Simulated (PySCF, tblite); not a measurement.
# C7H9NO: a rotation path, then NMR shifts on frames

How do NMR shifts of C7H9NO (`C#CC(=O)NCCC=C`) change as the atoms move?

Computed with tblite 0.8.0 and PySCF 2.14.0, with density-fitted response routines of our own, on a single molecule in the gas phase. Atoms count from 0, in the outputs and in this text.

### Step 1. The molecule as given

18 atoms, charge 0, multiplicity 1; geometry from: GFN2-xTB.

Bonds of the start (Å): C0–C1 1.20, C1–C2 1.45, C2–O3 1.21, C2–N4 1.36, N4–C5 1.44, C5–C6 1.54, C6–C7 1.50, C7–C8 1.32, C0–H9 1.05, N4–H10 1.01, C5–H11 1.10, C5–H12 1.09, C6–H13 1.09, C6–H14 1.09, C7–H15 1.08, C8–H16 1.08, C8–H17 1.08.

### Step 2. A band between two rotamers with GFN2-xTB

Job settings and geometry (Å):

```
{"job": {"kind": "neb", "xc": "GFN2-xTB", "basis": "xTB", "atoms": [4, 5, 6, 7], "turn": 120}, "charge": 0, "multiplicity": 1}
C      1.826646    -3.554895     0.605297
C      1.690065    -2.389069     0.358841
C      1.576157    -0.959788     0.143071
O      2.071905    -0.137993     0.882864
N      0.868928    -0.661576    -0.974264
C      0.581336     0.692697    -1.376599
C     -0.925772     0.984116    -1.386147
C     -1.504801     0.921880    -0.007195
C     -2.090130     1.937383     0.597647
H      1.936569    -4.580124     0.806761
H      0.476869    -1.410880    -1.523805
H      0.995222     0.870447    -2.376008
H      1.085494     1.345913    -0.660405
H     -1.422813     0.248957    -2.027532
H     -1.085895     1.974748    -1.813868
H     -1.401732    -0.029217     0.498500
H     -2.201503     2.895654     0.115982
H     -2.485307     1.858066     1.595682
```

Method: GFN2-xTB climbing-image nudged elastic band, gas phase.

Launch:

```bash
> OMP_NUM_THREADS=1 python probes_run.py task.json out
```

One launch serves the whole session: the jobs run in the order shown.

Output:

```text
image   E - E0 / eV
  0      -0.0000
  1       0.0191
  2       0.0538
  3       0.0852
  4       0.0946
  5       0.0762
  6       0.0418
  7       0.0113
  8      -0.0016
```

The final band, with the dihedral N4–C5–C6–C7:

```
image  dihedral (°)  energy (eV)  energy (kcal/mol)
    0            66        0.000                0.0
    1            79        0.019                0.4
    2            93        0.054                1.2
    3           107        0.085                2.0
    4           122        0.095                2.2
    5           137        0.076                1.8
    6           151        0.042                1.0
    7           165        0.011                0.3
    8           179       -0.002                0.0
```

### Step 3. Nuclear shieldings: image 0, PBE0/pcSseg-1

Job settings and geometry (Å):

```
{"job": {"kind": "nmr", "xc": "PBE0", "basis": "pcSseg-1", "pop": false}, "charge": 0, "multiplicity": 1}
C      1.826600    -3.554900     0.605300
C      1.690100    -2.389100     0.358800
C      1.576200    -0.959800     0.143100
O      2.071900    -0.138000     0.882900
N      0.868900    -0.661600    -0.974300
C      0.581300     0.692700    -1.376600
C     -0.925800     0.984100    -1.386100
C     -1.504800     0.921900    -0.007200
C     -2.090100     1.937400     0.597600
H      1.936600    -4.580100     0.806800
H      0.476900    -1.410900    -1.523800
H      0.995200     0.870400    -2.376000
H      1.085500     1.345900    -0.660400
H     -1.422800     0.249000    -2.027500
H     -1.085900     1.974700    -1.813900
H     -1.401700    -0.029200     0.498500
H     -2.201500     2.895700     0.116000
H     -2.485300     1.858100     1.595700
```

Method: GIAO PBE0/pcSseg-1 NMR shielding, non-relativistic, gas phase.

Output:

```text
coarse grid: 15336 points
cycle   1  E = -401.2972850426  dE =  1.449e+00  |g| = 8.986e-01  |ddm| = 3.928e+00
cycle   2  E = -400.6843581362  dE =  6.129e-01  |g| = 1.950e+00  |ddm| = 3.067e+00
cycle   3  E = -401.4518868146  dE = -7.675e-01  |g| = 2.587e-01  |ddm| = 2.422e+00
cycle   4  E = -401.4663471002  dE = -1.446e-02  |g| = 8.697e-02  |ddm| = 2.821e-01
cycle   5  E = -401.4677244930  dE = -1.377e-03  |g| = 3.262e-02  |ddm| = 7.360e-02
cycle   6  E = -401.4679440247  dE = -2.195e-04  |g| = 1.015e-02  |ddm| = 2.890e-02
cycle   7  E = -401.4679632910  dE = -1.927e-05  |g| = 4.728e-03  |ddm| = 8.446e-03
cycle   8  E = -401.4679681648  dE = -4.874e-06  |g| = 1.311e-03  |ddm| = 3.611e-03
final grid: 149008 points
cycle   9  E = -401.5323474776  dE = -3.048e-05  |g| = 1.289e-02  |ddm| = 4.544e-02
cycle  10  E = -401.5322602437  dE =  8.723e-05  |g| = 2.473e-02  |ddm| = 3.164e-02
cycle  11  E = -401.5323809358  dE = -1.207e-04  |g| = 3.069e-03  |ddm| = 2.285e-02
cycle  12  E = -401.5323830430  dE = -2.107e-06  |g| = 2.547e-04  |ddm| = 2.668e-03
cycle  13  E = -401.5323830484  dE = -5.425e-09  |g| = 2.094e-04  |ddm| = 3.773e-04
cycle  14  E = -401.5323830581  dE = -9.643e-09  |g| = 7.147e-05  |ddm| = 1.867e-04
cycle  15  E = -401.5323830592  dE = -1.185e-09  |g| = 1.518e-05  |ddm| = 5.648e-05
cycle  16  E = -401.5323830593  dE = -4.684e-11  |g| = 5.004e-06  |ddm| = 1.399e-05
converged SCF energy = -401.5323830593

GIAO shielding tensors (ppm)
atom      isotropic    diamagn.    paramagn.     s11        s22        s33       span
  0 C      107.388     256.950    -149.562     38.771     46.953    236.441    197.670
  1 C      104.591     254.333    -149.742     -1.208     18.781    296.200    297.408
  2 C       33.170     244.979    -211.809    -64.089     70.692     92.908    156.997
  3 O      -84.702     403.693    -488.395   -399.501   -212.358    357.753    757.254
  4 N      121.062     330.835    -209.773     18.948    137.593    206.644    187.696
  5 C      145.246     245.808    -100.562    116.660    154.089    164.989     48.329
  6 C      145.471     248.893    -103.422    133.088    147.324    156.001     22.912
  7 C       42.788     257.254    -214.465    -84.815     46.638    166.542    251.356
  8 C       63.664     252.886    -189.222    -48.630     82.212    157.412    206.042
  9 H       29.593      32.795      -3.202     24.937     25.203     38.640     13.703
 10 H       26.784      34.532      -7.748     21.487     28.973     29.892      8.405
 11 H       28.755      29.020      -0.264     22.292     28.415     35.559     13.267
 12 H       27.316      30.980      -3.664     23.318     28.326     30.305      6.987
 13 H       29.539      31.010      -1.471     26.294     28.510     33.812      7.518
 14 H       29.651      31.254      -1.602     26.068     28.258     34.627      8.559
 15 H       25.403      34.561      -9.158     22.387     23.841     29.982      7.594
 16 H       26.226      30.166      -3.941     22.635     25.656     30.387      7.752
 17 H       26.319      30.482      -4.163     23.265     25.242     30.449      7.183
```

Wall time 88 s (1 thread of Intel Xeon at 2.50GHz, shared host); peak memory 0.87 GiB.

The references, computed at this level on geometries of the same kind, shield at (ppm): 1H TMS 31.72, 13C TMS 186.9, 15N NH3 267.7, 17O H2O 336.1. Their shielding less the atom's gives the shift. The references are single molecules in the gas phase, so shifts against H2O, NH3, PH3, H3PO4 or CFCl3 are not on the usual liquid scales and can be off by tens of ppm. Each atom is listed at this fixed geometry, with no averaging over motion; a spectrum would average atoms that exchange fast.

```
atoms                           environment  σ (ppm)  δ (ppm)
   C2                 amide carbonyl carbon     33.2    153.8
   C7                             alkene CH     42.8    144.1
   C8                  terminal =CH2 carbon     63.7    123.3
   C1                         alkyne carbon    104.6     82.3
   C0                terminal alkyne carbon    107.4     79.5
   C5                   sp3 CH2 bonded to N    145.2     41.7
   C6                       allylic sp3 CH2    145.5     41.5
  H15              hydrogen on an alkene CH    25.40     6.31
  H16    hydrogen on a terminal =CH2 carbon    26.23     5.49
  H17    hydrogen on a terminal =CH2 carbon    26.32     5.40
  H10    hydrogen on an amide-type nitrogen    26.78     4.93
  H12    hydrogen on an sp3 CH2 bonded to N    27.32     4.40
  H11    hydrogen on an sp3 CH2 bonded to N    28.76     2.96
  H13        hydrogen on an allylic sp3 CH2    29.54     2.18
   H9  hydrogen on a terminal alkyne carbon    29.59     2.12
  H14        hydrogen on an allylic sp3 CH2    29.65     2.07
   O3            amide-type carbonyl oxygen    -84.7    420.8
   N4                   amide-type nitrogen    121.1    146.7
```

### Step 4. Shielding tensors: image 2, PBE0/pcSseg-1

Job settings and geometry (Å):

```
{"job": {"kind": "nmr", "xc": "PBE0", "basis": "pcSseg-1", "pop": false}, "charge": 0, "multiplicity": 1}
C      2.054500    -3.735700     0.259700
C      1.811200    -2.563900     0.180100
C      1.583300    -1.131300     0.182400
O      1.949200    -0.408000     1.082900
N      0.938400    -0.708800    -0.932400
C      0.550100     0.661700    -1.158100
C     -0.981400     0.823600    -1.215400
C     -1.553900     1.172800     0.122200
C     -2.214200     2.290300     0.358100
H      2.261700    -4.764700     0.309800
H      0.650400    -1.389400    -1.618600
H      0.992000     1.009400    -2.098500
H      0.968900     1.248000    -0.336600
H     -1.415600    -0.115200    -1.573500
H     -1.237100     1.607300    -1.929300
H     -1.369800     0.462500     0.916800
H     -2.408100     3.005600    -0.425400
H     -2.588300     2.542300     1.334800
```

With the program's defaults for keys left out, this is: GIAO PBE0/pcSseg-1 NMR shielding, non-relativistic, gas phase.

Output:

```text
coarse grid: 15336 points
cycle   1  E = -401.2952322890  dE =  1.444e+00  |g| = 8.982e-01  |ddm| = 3.927e+00
cycle   2  E = -400.6866171927  dE =  6.086e-01  |g| = 1.945e+00  |ddm| = 3.099e+00
cycle   3  E = -401.4494020389  dE = -7.628e-01  |g| = 2.594e-01  |ddm| = 2.451e+00
cycle   4  E = -401.4639657464  dE = -1.456e-02  |g| = 8.600e-02  |ddm| = 2.818e-01
cycle   5  E = -401.4653099727  dE = -1.344e-03  |g| = 3.218e-02  |ddm| = 7.195e-02
cycle   6  E = -401.4655222618  dE = -2.123e-04  |g| = 1.028e-02  |ddm| = 2.854e-02
cycle   7  E = -401.4655419735  dE = -1.971e-05  |g| = 4.767e-03  |ddm| = 8.436e-03
cycle   8  E = -401.4655469779  dE = -5.004e-06  |g| = 1.262e-03  |ddm| = 3.630e-03
final grid: 149008 points
cycle   9  E = -401.5299023988  dE = -3.051e-05  |g| = 1.285e-02  |ddm| = 4.799e-02
cycle  10  E = -401.5298156237  dE =  8.678e-05  |g| = 2.471e-02  |ddm| = 3.200e-02
cycle  11  E = -401.5299354087  dE = -1.198e-04  |g| = 2.999e-03  |ddm| = 2.295e-02
cycle  12  E = -401.5299374200  dE = -2.011e-06  |g| = 2.619e-04  |ddm| = 2.621e-03
cycle  13  E = -401.5299374260  dE = -5.935e-09  |g| = 2.116e-04  |ddm| = 4.050e-04
cycle  14  E = -401.5299374356  dE = -9.632e-09  |g| = 7.703e-05  |ddm| = 1.935e-04
cycle  15  E = -401.5299374370  dE = -1.359e-09  |g| = 1.807e-05  |ddm| = 5.868e-05
cycle  16  E = -401.5299374370  dE = -6.605e-11  |g| = 5.936e-06  |ddm| = 1.497e-05
converged SCF energy = -401.5299374370

GIAO shielding tensors (ppm)
atom      isotropic    diamagn.    paramagn.     s11        s22        s33       span
  0 C      107.155     256.734    -149.579     38.444     46.772    236.249    197.805
  1 C      104.502     253.688    -149.186     -1.373     18.514    296.364    297.737
  2 C       33.513     244.755    -211.242    -63.924     71.948     92.515    156.439
  3 O      -79.698     404.550    -484.248   -390.166   -205.877    356.949    747.115
  4 N      114.874     330.593    -215.719      7.420    134.472    202.729    195.309
  5 C      146.156     246.869    -100.713    118.778    150.668    169.023     50.245
  6 C      142.957     248.620    -105.663    134.220    136.605    158.047     23.828
  7 C       41.145     255.814    -214.669    -85.542     44.372    164.605    250.148
  8 C       64.883     252.530    -187.647    -45.730     84.588    155.792    201.522
  9 H       29.584      32.569      -2.986     24.915     25.223     38.613     13.698
 10 H       26.691      34.119      -7.428     21.196     28.638     30.239      9.043
 11 H       28.676      29.838      -1.161     22.123     28.797     35.109     12.986
 12 H       27.474      31.352      -3.878     24.048     28.538     29.836      5.787
 13 H       29.646      31.848      -2.202     26.118     29.601     33.219      7.101
 14 H       29.494      32.020      -2.526     25.697     28.606     34.179      8.482
 15 H       25.348      33.598      -8.249     22.394     24.006     29.644      7.250
 16 H       26.360      30.046      -3.685     22.840     25.752     30.490      7.650
 17 H       26.412      29.605      -3.192     23.457     25.284     30.496      7.039
```

Wall time 85 s (1 thread of Intel Xeon at 2.50GHz, shared host); peak memory 0.88 GiB.

Key values: δ C2 153.4, C7 145.8, C8 122.0, C1 82.4, H15 6.37, H16 5.36 ppm.

[end of part 1 of 2]
